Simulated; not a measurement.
# LiAgHg2: optical response, part 2 of 4

Aim: for LiAgHg2, relax the cell, tighten the relaxation for response calculations, compute the optical spectrum and estimate band transport.

DFT LDA, scalar-relativistic, plane waves, PAW. Earlier steps stand in the parts before. This is a trial structure built by rule; it need not be a known or stable form of this composition.

## 4. Relaxing again on a mesh for the new cell

input.yaml reads:

```yaml
crystal:
  lattice:
    - [3.2610580208, 0.0, 0.0]
    - [0.0, 3.2610580208, 0.0]
    - [0.0, 0.0, 6.4461607495]
  atoms:
    - { symbol: Li, position: [0.0, 0.0, 0.0] }
    - { symbol: Ag, position: [0.0, 0.0, 0.5] }
    - { symbol: Hg, position: [0.5, 0.5, 0.2340906569] }
    - { symbol: Hg, position: [0.5, 0.5, 0.7659093431] }
basis:
  ecutwfc: 420
kpoints:
  mp_grid: { grid: [14, 14, 8] }
hamiltonian:
  xc: lda
scf:
  occupations: { method: gaussian, width: 0.1 }
output:
  forces: true
  stress: true
  eigenvalues: true
relax:
  adjacent_minimum: "off"
  f_tol: 0.005
  max_steps: 80
  cell: { stress_tol: 0.05 }
```

Standard output:

```text
Warning: RAYON_NUM_THREADS=1 ignored (pool sized by the plan → 1); use --threads N
Engine: dft, x86_64-unknown-linux-gnu
Pseudopotentials: kind: paw
Pseudopotential: Li, paw, valence charge 3, recommended cutoff 420 eV (normal), Li.paw
Pseudopotential: Ag, paw, valence charge 19, recommended cutoff 420 eV (normal), Ag.paw
Pseudopotential: Hg, paw, valence charge 20, recommended cutoff 420 eV (normal), Hg.paw
Functional definition: SPW92
  exchange = slater_x
  correlation = pw_c
Crystal: 4 atoms, lattice volume = 68.552 Å³
Basis set: ecut = 420 eV, 1365 PW (Γ)
Bands: 38, of which v1, the nominal top of the filled ones, is band 31 counted from 1 (30 counted from 0)
Symmetry: 16 space group operations
Space group: P4/mmm (ITA 123), of the structure as read, at distance tolerance 4.1e-5 Å
k-points: 180 of 1568
Non-local potential: Li, projectors of the file, l = 0: 3, l = 1: 2, l = 2: 1
Non-local potential: Ag, projectors of the file, l = 0: 3, l = 1: 2, l = 2: 2, l = 3: 1
Non-local potential: Hg, projectors of the file, l = 0: 3, l = 1: 2, l = 2: 2, l = 3: 1
PAW form: soft (Blöchl's): semilocal exchange-correlation on the pseudo side does not see the compensation charge
PAW frozen core: Ag, regenerated for the run's functional, and the local potential with it (the file was generated under x = pbe(κ = 0.804, μ = 0.2195149727645171), c = pbe(β = 0.06672455060314922))
PAW frozen core: Hg, regenerated for the run's functional, and the local potential with it (the file was generated under x = pbe(κ = 0.804, μ = 0.2195149727645171), c = pbe(β = 0.06672455060314922))
PAW one-centre angular grid: Li, 110 points (default); XC on 64 Gauss nodes
PAW one-centre angular grid: Ag, 590 points (default); XC on 64 Gauss nodes
PAW one-centre angular grid: Hg, 590 points (default); XC on 64 Gauss nodes
Initial density: superposition of atomic densities (neutral atoms: chi_scale 0, normalization atom), corrected by the library's trained network
Initial wavefunctions: pseudopotential atomic-orbital guess
Functional: x = slater, c = lda
SCF iter   1: F=—  HF=-34705.722298 eV  |F-HF|=—  |Δ(HF+E_count)|=         —  Δρ=7.64e-3  dr2=2.51e-2  ethr=1.77e-3  ⟨swp⟩=6.1  Hψ=24707  notcnv=0  defer=75
preconditioner: auto → Kerker (q_TF=auto, 2.683 Å⁻¹)  [metal: Δε(μ)=0.011 eV  Ē_g=11.710 eV  σ=0.100 eV  W_gap=0.06  n_scr=16 (ndim 8)  ℏωp=26.9 eV  f_vac=0.000  D(μ)=0.98/eV (n_scr^D=2)]
SCF iter   2: F=—  HF=-34705.712426 eV  |F-HF|=—  |Δ(HF+E_count)|=   9.87e-3  Δρ=3.19e-3  dr2=4.33e-3  ethr=4.05e-5  ⟨swp⟩=2.0  Hψ=11506  notcnv=0  defer=99
SCF iter   3: F=—  HF=-34705.710680 eV  |F-HF|=—  |Δ(HF+E_count)|=   1.75e-3  Δρ=1.06e-3  dr2=1.15e-3  ethr=6.98e-6  ⟨swp⟩=2.6  Hψ=9496  notcnv=0  defer=99
SCF iter   4: F=—  HF=-34705.710464 eV  |F-HF|=—  |Δ(HF+E_count)|=   2.16e-4  Δρ=3.14e-4  dr2=3.59e-4  ethr=1.85e-6  ⟨swp⟩=1.5  Hψ=7170  notcnv=0  defer=99
SCF iter   5: F=—  HF=-34705.710378 eV  |F-HF|=—  |Δ(HF+E_count)|=   8.59e-5  Δρ=1.32e-4  dr2=2.80e-5  ethr=5.79e-7  ⟨swp⟩=1.8  Hψ=6716  notcnv=0  defer=99
SCF iter   6: F=—  HF=-34705.710378 eV  |F-HF|=—  |Δ(HF+E_count)|=   3.21e-7  Δρ=3.69e-5  dr2=9.02e-7  ethr=4.51e-8  ⟨swp⟩=2.2  Hψ=9643  notcnv=0  defer=99
SCF iter   7: F=—  HF=-34705.710377 eV  |F-HF|=—  |Δ(HF+E_count)|=   1.29e-7  Δρ=1.28e-5  dr2=1.20e-7  ethr=1.46e-9  ⟨swp⟩=2.1  Hψ=11234  notcnv=0  defer=99
SCF iter   8: F=-34705.710377 eV  HF=-34705.710377 eV  |F-HF|=1.24e-9  |Δ(HF+E_count)|=   1.60e-8  Δρ=2.41e-6  dr2=4.28e-9  ethr=1.61e-10  ⟨swp⟩=8.3  Hψ=26327  notcnv=0
SCF 1 converged in 8 iterations: F = -34705.710377 eV  dr2 = 4.28e-9
relax step   1: F+E_penalty+E_count = -34705.71037735 eV  Δ(F+E_penalty+E_count) = +0.000e0 eV  max|allowed force component| = 3.976e-3 eV/Å  Δτ_max = 0.0000 Å  P = -0.054 GPa  Ω = 68.552 Å³  (8 SCF iters, dr2 threshold 1.00e-7 eV, accepted)
Crystal: 4 atoms, lattice volume = 68.494 Å³
Basis set: ecut = 420 eV, 1357 PW (Γ)
Initial density: handed on by an earlier stage of this run
Initial wavefunctions: those handed on with the density
iter 1 solved again at ethr=8.39e-7 eV; its pass at ethr=3.10e-3 eV (dr2=5.20e-4 eV) is discarded
SCF iter   1: F=—  HF=-34705.714842 eV  |F-HF|=—  |Δ(HF+E_count)|=         —  Δρ=7.27e-4  dr2=4.34e-4  ethr=8.39e-7  ⟨swp⟩=2.1  Hψ=35865  notcnv=0
preconditioner: auto → Kerker (q_TF=auto, 2.683 Å⁻¹)  [metal: Δε(μ)=0.021 eV  Ē_g=11.745 eV  σ=0.100 eV  W_gap=0.12  n_scr=16 (ndim 8)  ℏωp=26.9 eV  f_vac=0.000  D(μ)=0.96/eV (n_scr^D=2)]
SCF iter   2: F=—  HF=-34705.714764 eV  |F-HF|=—  |Δ(HF+E_count)|=   7.78e-5  Δρ=4.28e-4  dr2=1.68e-4  ethr=7.00e-7  ⟨swp⟩=1.0  Hψ=6840  notcnv=0
SCF iter   3: F=—  HF=-34705.714714 eV  |F-HF|=—  |Δ(HF+E_count)|=   4.93e-5  Δρ=1.17e-4  dr2=1.75e-5  ethr=2.71e-7  ⟨swp⟩=2.4  Hψ=9668  notcnv=0
SCF iter   4: F=—  HF=-34705.714710 eV  |F-HF|=—  |Δ(HF+E_count)|=   4.65e-6  Δρ=4.52e-5  dr2=1.81e-6  ethr=2.82e-8  ⟨swp⟩=2.1  Hψ=8692  notcnv=0
SCF iter   5: F=-34705.714709 eV  HF=-34705.714709 eV  |F-HF|=1.06e-7  |Δ(HF+E_count)|=   5.20e-7  Δρ=1.24e-5  dr2=1.46e-7  ethr=6.45e-10  ⟨swp⟩=5.2  Hψ=27145  notcnv=0
SCF 2 converged in 5 iterations: F = -34705.714709 eV  dr2 = 1.46e-7
relax step   2: F+E_penalty+E_count = -34705.71470921 eV  Δ(F+E_penalty+E_count) = -4.332e-3 eV  max|allowed force component| = 1.664e-2 eV/Å  Δτ_max = 0.0028 Å  P = +0.032 GPa  Ω = 68.494 Å³  energy of the carried Pulay correction = +1.441e-5 eV  (5 SCF iters, dr2 threshold 4.00e-7 eV, accepted)
Crystal: 4 atoms, lattice volume = 68.930 Å³
Basis set: ecut = 420 eV, 1333 PW (Γ)
iter 1 solved again at ethr=2.29e-5 eV; its pass at ethr=3.10e-3 eV (dr2=1.42e-2 eV) is discarded
SCF iter   1: F=—  HF=-34705.703575 eV  |F-HF|=—  |Δ(HF+E_count)|=         —  Δρ=4.04e-3  dr2=1.40e-2  ethr=2.29e-5  ⟨swp⟩=1.7  Hψ=36614  notcnv=0
preconditioner: auto → Kerker (q_TF=auto, 2.681 Å⁻¹)  [metal: Δε(μ)=0.013 eV  Ē_g=11.716 eV  σ=0.100 eV  W_gap=0.07  n_scr=20 (ndim 8)  ℏωp=26.8 eV  f_vac=0.000  D(μ)=1.08/eV (n_scr^D=2)]
SCF iter   2: F=—  HF=-34705.701262 eV  |F-HF|=—  |Δ(HF+E_count)|=   2.31e-3  Δρ=2.32e-3  dr2=5.22e-3  ethr=2.25e-5  ⟨swp⟩=1.0  Hψ=6840  notcnv=0
SCF iter   3: F=—  HF=-34705.699936 eV  |F-HF|=—  |Δ(HF+E_count)|=   1.33e-3  Δρ=6.27e-4  dr2=3.92e-4  ethr=8.42e-6  ⟨swp⟩=2.0  Hψ=9648  notcnv=0
SCF iter   4: F=—  HF=-34705.699844 eV  |F-HF|=—  |Δ(HF+E_count)|=   9.23e-5  Δρ=2.40e-4  dr2=4.54e-5  ethr=6.33e-7  ⟨swp⟩=2.0  Hψ=10810  notcnv=0
SCF iter   5: F=—  HF=-34705.699831 eV  |F-HF|=—  |Δ(HF+E_count)|=   1.27e-5  Δρ=5.17e-5  dr2=2.89e-6  ethr=7.33e-8  ⟨swp⟩=2.1  Hψ=9934  notcnv=0
SCF iter   6: F=-34705.699830 eV  HF=-34705.699830 eV  |F-HF|=8.45e-8  |Δ(HF+E_count)|=   5.98e-7  Δρ=1.51e-5  dr2=1.90e-7  ethr=6.45e-10  ⟨swp⟩=5.9  Hψ=29945  notcnv=0
SCF 3 converged in 6 iterations: F = -34705.699830 eV  dr2 = 1.90e-7
relax step   3: F+E_penalty+E_count = -34705.69983032 eV  Δ(F+E_penalty+E_count) = +1.488e-2 eV  max|allowed force component| = 1.570e-1 eV/Å  Δτ_max = 0.0471 Å  P = +0.217 GPa  Ω = 68.930 Å³  energy of the carried Pulay correction = -5.736e-5 eV  (6 SCF iters, dr2 threshold 4.00e-7 eV, rejected (line search))
Crystal: 4 atoms, lattice volume = 68.774 Å³
Basis set: ecut = 420 eV, 1349 PW (Γ)
iter 1 solved again at ethr=1.74e-5 eV; its pass at ethr=3.10e-3 eV (dr2=1.08e-2 eV) is discarded
SCF iter   1: F=—  HF=-34705.719771 eV  |F-HF|=—  |Δ(HF+E_count)|=         —  Δρ=3.17e-3  dr2=1.06e-2  ethr=1.74e-5  ⟨swp⟩=2.2  Hψ=34498  notcnv=0
preconditioner: auto → Kerker (q_TF=auto, 2.682 Å⁻¹)  [metal: Δε(μ)=0.031 eV  Ē_g=11.726 eV  σ=0.100 eV  W_gap=0.17  n_scr=16 (ndim 8)  ℏωp=26.9 eV  f_vac=0.000  D(μ)=1.04/eV (n_scr^D=2)]
SCF iter   2: F=—  HF=-34705.718245 eV  |F-HF|=—  |Δ(HF+E_count)|=   1.53e-3  Δρ=1.82e-3  dr2=4.06e-3  ethr=1.72e-5  ⟨swp⟩=1.0  Hψ=6842  notcnv=0
SCF iter   3: F=—  HF=-34705.717306 eV  |F-HF|=—  |Δ(HF+E_count)|=   9.39e-4  Δρ=5.93e-4  dr2=4.60e-4  ethr=6.55e-6  ⟨swp⟩=2.0  Hψ=9395  notcnv=0
SCF iter   4: F=—  HF=-34705.717199 eV  |F-HF|=—  |Δ(HF+E_count)|=   1.07e-4  Δρ=2.20e-4  dr2=4.24e-5  ethr=7.41e-7  ⟨swp⟩=2.0  Hψ=10289  notcnv=0
SCF iter   5: F=—  HF=-34705.717187 eV  |F-HF|=—  |Δ(HF+E_count)|=   1.20e-5  Δρ=4.44e-5  dr2=2.73e-6  ethr=6.84e-8  ⟨swp⟩=2.1  Hψ=9076  notcnv=0
SCF iter   6: F=—  HF=-34705.717181 eV  |F-HF|=—  |Δ(HF+E_count)|=   6.06e-6  Δρ=1.56e-5  dr2=3.60e-7  ethr=4.40e-9  ⟨swp⟩=2.2  Hψ=8702  notcnv=0
SCF iter   7: F=—  HF=-34705.717181 eV  |F-HF|=—  |Δ(HF+E_count)|=   7.54e-8  Δρ=5.30e-6  dr2=4.96e-8  ethr=5.80e-10  ⟨swp⟩=1.7  Hψ=7130  notcnv=0
SCF iter   8: F=—  HF=-34705.717181 eV  |F-HF|=—  |Δ(HF+E_count)|=   1.50e-8  Δρ=1.69e-6  dr2=3.35e-9  ethr=8.00e-11  ⟨swp⟩=2.0  Hψ=8389  notcnv=0
SCF iter   9: F=—  HF=-34705.717181 eV  |F-HF|=—  |Δ(HF+E_count)|=  9.60e-10  Δρ=5.93e-7  dr2=3.03e-10  ethr=5.40e-12  ⟨swp⟩=2.0  Hψ=9939  notcnv=0
SCF iter  10: F=-34705.717181 eV  HF=-34705.717181 eV  |F-HF|=7.28e-12  |Δ(HF+E_count)|=  7.28e-11  Δρ=1.07e-7  dr2=8.79e-12  ethr=1.00e-12  ⟨swp⟩=4.2  Hψ=22466  notcnv=0
SCF 4 converged in 10 iterations: F = -34705.717181 eV  dr2 = 8.79e-12
relax step   4: F+E_penalty+E_count = -34705.71718132 eV  Δ(F+E_penalty+E_count) = -2.472e-3 eV  max|allowed force component| = 5.337e-2 eV/Å  Δτ_max = 0.0042 Å  P = -0.202 GPa  Ω = 68.774 Å³  energy of the carried Pulay correction = -3.576e-5 eV  (10 SCF iters, accepted)
Crystal: 4 atoms, lattice volume = 68.624 Å³
iter 1 solved again at ethr=1.64e-6 eV; its pass at ethr=3.10e-3 eV (dr2=1.01e-3 eV) is discarded
SCF iter   1: F=—  HF=-34705.717589 eV  |F-HF|=—  |Δ(HF+E_count)|=         —  Δρ=7.65e-4  dr2=9.64e-4  ethr=1.64e-6  ⟨swp⟩=2.1  Hψ=29844  notcnv=0
preconditioner: auto → Kerker (q_TF=auto, 2.683 Å⁻¹)  [metal: Δε(μ)=0.008 eV  Ē_g=11.737 eV  σ=0.100 eV  W_gap=0.04  n_scr=16 (ndim 8)  ℏωp=26.9 eV  f_vac=0.000  D(μ)=1.02/eV (n_scr^D=2)]
SCF iter   2: F=—  HF=-34705.717472 eV  |F-HF|=—  |Δ(HF+E_count)|=   1.17e-4  Δρ=4.20e-4  dr2=3.77e-4  ethr=1.55e-6  ⟨swp⟩=1.0  Hψ=6844  notcnv=0
SCF iter   3: F=—  HF=-34705.717396 eV  |F-HF|=—  |Δ(HF+E_count)|=   7.66e-5  Δρ=1.56e-4  dr2=5.12e-5  ethr=6.08e-7  ⟨swp⟩=2.1  Hψ=9438  notcnv=0
SCF iter   4: F=—  HF=-34705.717381 eV  |F-HF|=—  |Δ(HF+E_count)|=   1.44e-5  Δρ=6.64e-5  dr2=5.79e-6  ethr=8.25e-8  ⟨swp⟩=2.0  Hψ=8925  notcnv=0
SCF iter   5: F=—  HF=-34705.717380 eV  |F-HF|=—  |Δ(HF+E_count)|=   1.58e-6  Δρ=1.54e-5  dr2=2.83e-7  ethr=9.34e-9  ⟨swp⟩=2.2  Hψ=9044  notcnv=0
SCF iter   6: F=-34705.717380 eV  HF=-34705.717380 eV  |F-HF|=1.32e-8  |Δ(HF+E_count)|=   7.16e-8  Δρ=4.88e-6  dr2=2.42e-8  ethr=3.48e-10  ⟨swp⟩=4.9  Hψ=22908  notcnv=0
SCF 5 converged in 6 iterations: F = -34705.717380 eV  dr2 = 2.42e-8
relax step   5: F+E_penalty+E_count = -34705.71737968 eV  Δ(F+E_penalty+E_count) = -1.984e-4 eV  max|allowed force component| = 5.109e-2 eV/Å  Δτ_max = 0.0121 Å  P = +0.110 GPa  Ω = 68.624 Å³  energy of the carried Pulay correction = -6.910e-6 eV  (6 SCF iters, dr2 threshold 2.16e-7 eV, accepted)
Crystal: 4 atoms, lattice volume = 68.644 Å³
iter 1 solved again at ethr=3.91e-7 eV; its pass at ethr=3.10e-3 eV (dr2=2.43e-4 eV) is discarded
SCF iter   1: F=—  HF=-34705.717780 eV  |F-HF|=—  |Δ(HF+E_count)|=         —  Δρ=4.19e-4  dr2=2.42e-4  ethr=3.91e-7  ⟨swp⟩=2.3  Hψ=27746  notcnv=0
preconditioner: auto → Kerker (q_TF=auto, 2.682 Å⁻¹)  [metal: Δε(μ)=0.026 eV  Ē_g=11.738 eV  σ=0.100 eV  W_gap=0.14  n_scr=16 (ndim 8)  ℏωp=26.9 eV  f_vac=0.000  D(μ)=1.02/eV (n_scr^D=2)]
SCF iter   2: F=—  HF=-34705.717753 eV  |F-HF|=—  |Δ(HF+E_count)|=   2.74e-5  Δρ=2.31e-4  dr2=9.09e-5  ethr=3.90e-7  ⟨swp⟩=1.0  Hψ=6847  notcnv=0
SCF iter   3: F=—  HF=-34705.717726 eV  |F-HF|=—  |Δ(HF+E_count)|=   2.67e-5  Δρ=7.67e-5  dr2=1.05e-5  ethr=1.47e-7  ⟨swp⟩=2.0  Hψ=9401  notcnv=0
SCF iter   4: F=—  HF=-34705.717724 eV  |F-HF|=—  |Δ(HF+E_count)|=   2.07e-6  Δρ=3.05e-5  dr2=1.11e-6  ethr=1.69e-8  ⟨swp⟩=2.0  Hψ=8999  notcnv=0
SCF iter   5: F=-34705.717723 eV  HF=-34705.717724 eV  |F-HF|=4.94e-8  |Δ(HF+E_count)|=   2.77e-7  Δρ=7.63e-6  dr2=7.57e-8  ethr=2.63e-10  ⟨swp⟩=3.1  Hψ=24492  notcnv=0
SCF 6 converged in 5 iterations: F = -34705.717723 eV  dr2 = 7.57e-8
relax step   6: F+E_penalty+E_count = -34705.71772349 eV  Δ(F+E_penalty+E_count) = -3.438e-4 eV  max|allowed force component| = 1.139e-4 eV/Å  Δτ_max = 0.0069 Å  P = -0.001 GPa  Ω = 68.644 Å³  energy of the carried Pulay correction = -1.090e-5 eV  (5 SCF iters, dr2 threshold 1.63e-7 eV, accepted)
Initial wavefunctions: pseudopotential atomic-orbital guess (no wavefunctions were taken with the density)
iter 1 solved again at ethr=1.53e-8 eV; its pass at ethr=3.10e-3 eV (dr2=9.50e-6 eV) is discarded
SCF iter   1: F=—  HF=-34705.717689 eV  |F-HF|=—  |Δ(HF+E_count)|=         —  Δρ=2.08e-4  dr2=8.70e-7  ethr=1.53e-8  ⟨swp⟩=3.6  Hψ=42068  notcnv=0
preconditioner: auto → Kerker (q_TF=auto, 2.682 Å⁻¹)  [metal: Δε(μ)=0.005 eV  Ē_g=11.735 eV  σ=0.100 eV  W_gap=0.03  n_scr=16 (ndim 8)  ℏωp=26.9 eV  f_vac=0.000  D(μ)=1.02/eV (n_scr^D=2)]
SCF iter   2: F=—  HF=-34705.717702 eV  |F-HF|=—  |Δ(HF+E_count)|=   1.28e-5  Δρ=1.06e-4  dr2=2.52e-7  ethr=1.40e-9  ⟨swp⟩=1.0  Hψ=6840  notcnv=0
SCF iter   3: F=—  HF=-34705.717706 eV  |F-HF|=—  |Δ(HF+E_count)|=   4.52e-6  Δρ=2.35e-6  dr2=1.45e-8  ethr=4.07e-10  ⟨swp⟩=1.0  Hψ=6840  notcnv=0
SCF iter   4: F=—  HF=-34705.717706 eV  |F-HF|=—  |Δ(HF+E_count)|=   1.85e-9  Δρ=1.60e-6  dr2=4.41e-9  ethr=2.34e-11  ⟨swp⟩=1.7  Hψ=7139  notcnv=0
SCF iter   5: F=—  HF=-34705.717706 eV  |F-HF|=—  |Δ(HF+E_count)|=   1.22e-9  Δρ=2.86e-7  dr2=6.08e-11  ethr=7.11e-12  ⟨swp⟩=2.1  Hψ=8690  notcnv=0
SCF iter   6: F=-34705.717706 eV  HF=-34705.717706 eV  |F-HF|=0.00e0  |Δ(HF+E_count)|=  7.28e-12  Δρ=7.31e-8  dr2=2.64e-12  ethr=1.00e-12  ⟨swp⟩=4.2  Hψ=22188  notcnv=0
SCF 7 converged in 6 iterations: F = -34705.717706 eV  dr2 = 2.64e-12
relax step   7: F+E_penalty+E_count = -34705.71770644 eV  Δ(F+E_penalty+E_count) = +1.705e-5 eV  max|allowed force component| = 2.005e-4 eV/Å  Δτ_max = 0.0000 Å  P = -0.002 GPa  Ω = 68.644 Å³  stress off target by 1.53e-2 GPa  SCF on the basis re-selected at this cell (its energy is not comparable with the rows above)  (6 SCF iters)
basis re-selected at this cell: Δ(F+E_penalty+E_count) = +1.705e-5 eV, ΔP = -0.002 GPa vs the last step (what re-selecting the basis moved, of the pressure what is left beyond the Pulay correction that the steps carried, after the strain that the cell walked since its last selection, with what the two solves' SCF thresholds leave and, on support functions, any second-order correction that the steps lacked; it is no measure of the basis error at this ecutwfc). This SCF's stress stands 1.53e-2 GPa from its target on what of the cell is left free (relax.cell.stress_tol is 5.00e-2 GPa) and its largest allowed force component is 2.00e-4 eV/Å (relax.f_tol is 5.00e-3 eV/Å): within both
SCF converged after 6 iterations
Free energy (F): -34705.717706 eV
Harris-Foulkes:  -34705.717706 eV  (|F-HF|=0.00e0)
Internal energy: -34705.712593 eV  (E = F + TS)
E sigma→0 (E₀):  -34705.715150 eV
Entropy (-TS):   -0.005114 eV (-1.278 meV/atom)
Fermi energy:    15.417495 eV
--- Per-component energies (eV) ---
  E_band       = -1099.030877
  E_kinetic    = 1761.268634
  E_local      = -7878.143226  (includes V_loc(G=0)·N_el)
  E_nonlocal   = 211.084422
  E_hartree    = 3450.457553
  E_xc         = -635.575322
  E_vxc        = -776.829720  (∫ρ·V_xc dr)
  E_paw        = -23097.355603  (= ΣΔE_a)
  E_vpaw       = -1317.327955  (= ΣTr[D̂ρ^β])
  E_aug_tail   = 0.001906  (compensation charges beyond the density's cutoff)
  E_ewald      = -8519.327949
  E_core_change = 1.876993  (= ΣΔE_core)
  E_smearing   = -0.005114  (= −TS)
  E_closure    = -0.000000  (closes the sum)
  Σ components = -34705.717706   (vs F -34705.717706, Δ=0.00e0)
--- Forces (eV/Å), atoms counted from 1 ---
  atom   1  Li    -0.00000000    -0.00000000     0.00000000
  atom   2  Ag    -0.00000000    -0.00000000     0.00000000
  atom   3  Hg     0.00000000     0.00000000     0.00020046
  atom   4  Hg     0.00000000     0.00000000    -0.00020046
  max |Σ_I F_I| component: 1.38e-30 eV/Å
--- Stress (GPa, compression-positive) ---
       -0.011331       0.000000       0.000000
        0.000000      -0.011331       0.000000
        0.000000       0.000000       0.015278
  P = ⅓ Tr σ = -0.0025 GPa (-0.025 kbar)
--- Band table (eV; the first three rows and the last of 180) ---
  k-point 0: bands = ["-100.1195", "-100.1186", "-76.7309", "-48.4164", "-48.3934", "-48.3934", "-48.3907", "-48.3907", "-48.3819", "-40.2909", "-40.2672", "-40.2672", "-29.7983", "6.0370", "7.0370", "7.1592", "7.4265", "7.5621", "8.0077", "8.0077", "8.3770", "8.4766", "8.4766", "8.6130", "10.1452", "10.3785", "11.0486", "11.0486", "11.0975", "11.2888", "12.6974", "20.0993", "20.0993", "21.6747", "25.4529", "25.5133", "25.5476", "25.5476"]
  k-point 1: bands = ["-100.1195", "-100.1186", "-76.7309", "-48.4156", "-48.3933", "-48.3933", "-48.3907", "-48.3907", "-48.3826", "-40.2909", "-40.2672", "-40.2672", "-29.7983", "6.1032", "7.0665", "7.1706", "7.4040", "7.5480", "8.0161", "8.0161", "8.3825", "8.4721", "8.4721", "8.6066", "9.8096", "10.3817", "10.9934", "11.0355", "11.0355", "11.2897", "13.2506", "20.2174", "20.2174", "21.1721", "24.7696", "24.7696", "25.3868", "25.5149"]
  k-point 2: bands = ["-100.1194", "-100.1186", "-76.7309", "-48.4136", "-48.3932", "-48.3932", "-48.3909", "-48.3909", "-48.3847", "-40.2909", "-40.2672", "-40.2672", "-29.7983", "6.2853", "7.1625", "7.2023", "7.3428", "7.5098", "8.0372", "8.0372", "8.3973", "8.4605", "8.4605", "8.5900", "9.0965", "10.3892", "10.9289", "11.0042", "11.0042", "11.2919", "14.3696", "19.9989", "20.5619", "20.5619", "23.7235", "23.7235", "25.3024", "25.5185"]
  k-point 179: bands = ["-100.1189", "-100.1182", "-76.7295", "-48.4081", "-48.4048", "-48.4048", "-48.4032", "-48.4032", "-48.3863", "-40.2885", "-40.2822", "-40.2822", "-29.7920", "7.1952", "7.4253", "7.4253", "7.4379", "7.9223", "7.9223", "7.9977", "8.0143", "9.0425", "9.0647", "9.9116", "10.3284", "10.3284", "11.1775", "11.5331", "13.5949", "15.5705", "15.5705", "16.0393", "16.2877", "16.2877", "18.5493", "20.8340", "22.6316", "23.8593"]
--- Relaxed structure (6 steps of the walk, 5 accepted, 1 SCFs on fresh bases) ---
  F+E_penalty+E_count = -34705.71770644 eV   max|allowed force component| = 2.005e-4 eV/Å   (the final SCF, on the basis selected at the relaxed cell)
  cell:  # Å, volume = 68.6441 Å³
    - [3.307145884396661, 9.255508439000594e-34, 0.0]
    - [9.255508439000594e-34, 3.307145884396661, 0.0]
    - [0.0, 0.0, 6.276193995169824]
  atoms:
    - { symbol: Li, position: [1.644869789945156e-34, 2.8548756873171534e-36, -1.0091608459217538e-19] }
    - { symbol: Ag, position: [-1.2342290850219614e-34, 5.6232399901701503e-36, 0.49999999999999994] }
    - { symbol: Hg, position: [0.5, 0.5, 0.23599003146099617] }
    - { symbol: Hg, position: [0.5, 0.5, 0.7640099685390038] }
```

Run time: 81 s. Hardware: 1 thread of an x86-64 CPU, shared host; peak memory 0.66 GiB.

Relaxation path:

| step | energy from step 1 (eV/cell) | largest force component (eV/Å) | pressure (GPa) | volume (Å³) |
| --- | --- | --- | --- | --- |
| 1 | 0.0000 | 0.0040 | -0.05 | 68.55 |
| 2 | -0.0043 | 0.0166 | 0.03 | 68.49 |
| 3 | 0.0105 | 0.1570 | 0.22 | 68.93 |
| 4 | -0.0068 | 0.0534 | -0.20 | 68.77 |
| 5 | -0.0070 | 0.0511 | 0.11 | 68.62 |
| 6 | -0.0073 | 0.0001 | 0.00 | 68.64 |
| 7 | -0.0073 | 0.0002 | 0.00 | 68.64 |

Step 1 is the start. Step 7 repeats the geometry before it on a plane-wave basis chosen anew for that cell, so its energy need not be comparable with the rows above. The walk judges its steps with a correction for the finite basis (Pulay term) that this column leaves out, so accepted steps can climb here and lower ones be refused.

|  | before | after | change |
| --- | --- | --- | --- |
| a (Å) | 3.261 | 3.307 | +1.4 % |
| b (Å) | 3.261 | 3.307 | +1.4 % |
| c (Å) | 6.446 | 6.276 | -2.6 % |
| volume (Å³/atom) | 17.14 | 17.16 | +0.1 % |
| shortest distance (Å) | 2.756 | 2.768 | +0.4 % |
| space group (0.01 Å) | P4/mmm | P4/mmm | same |

The run keeps the 16 symmetry operations of the start, so it could not have lowered the symmetry.

The cell was built by a swap of Li by Ag on half of its sites in LiHg; it need not be the stable form of this composition.

(Continued in part 3 of 4.)
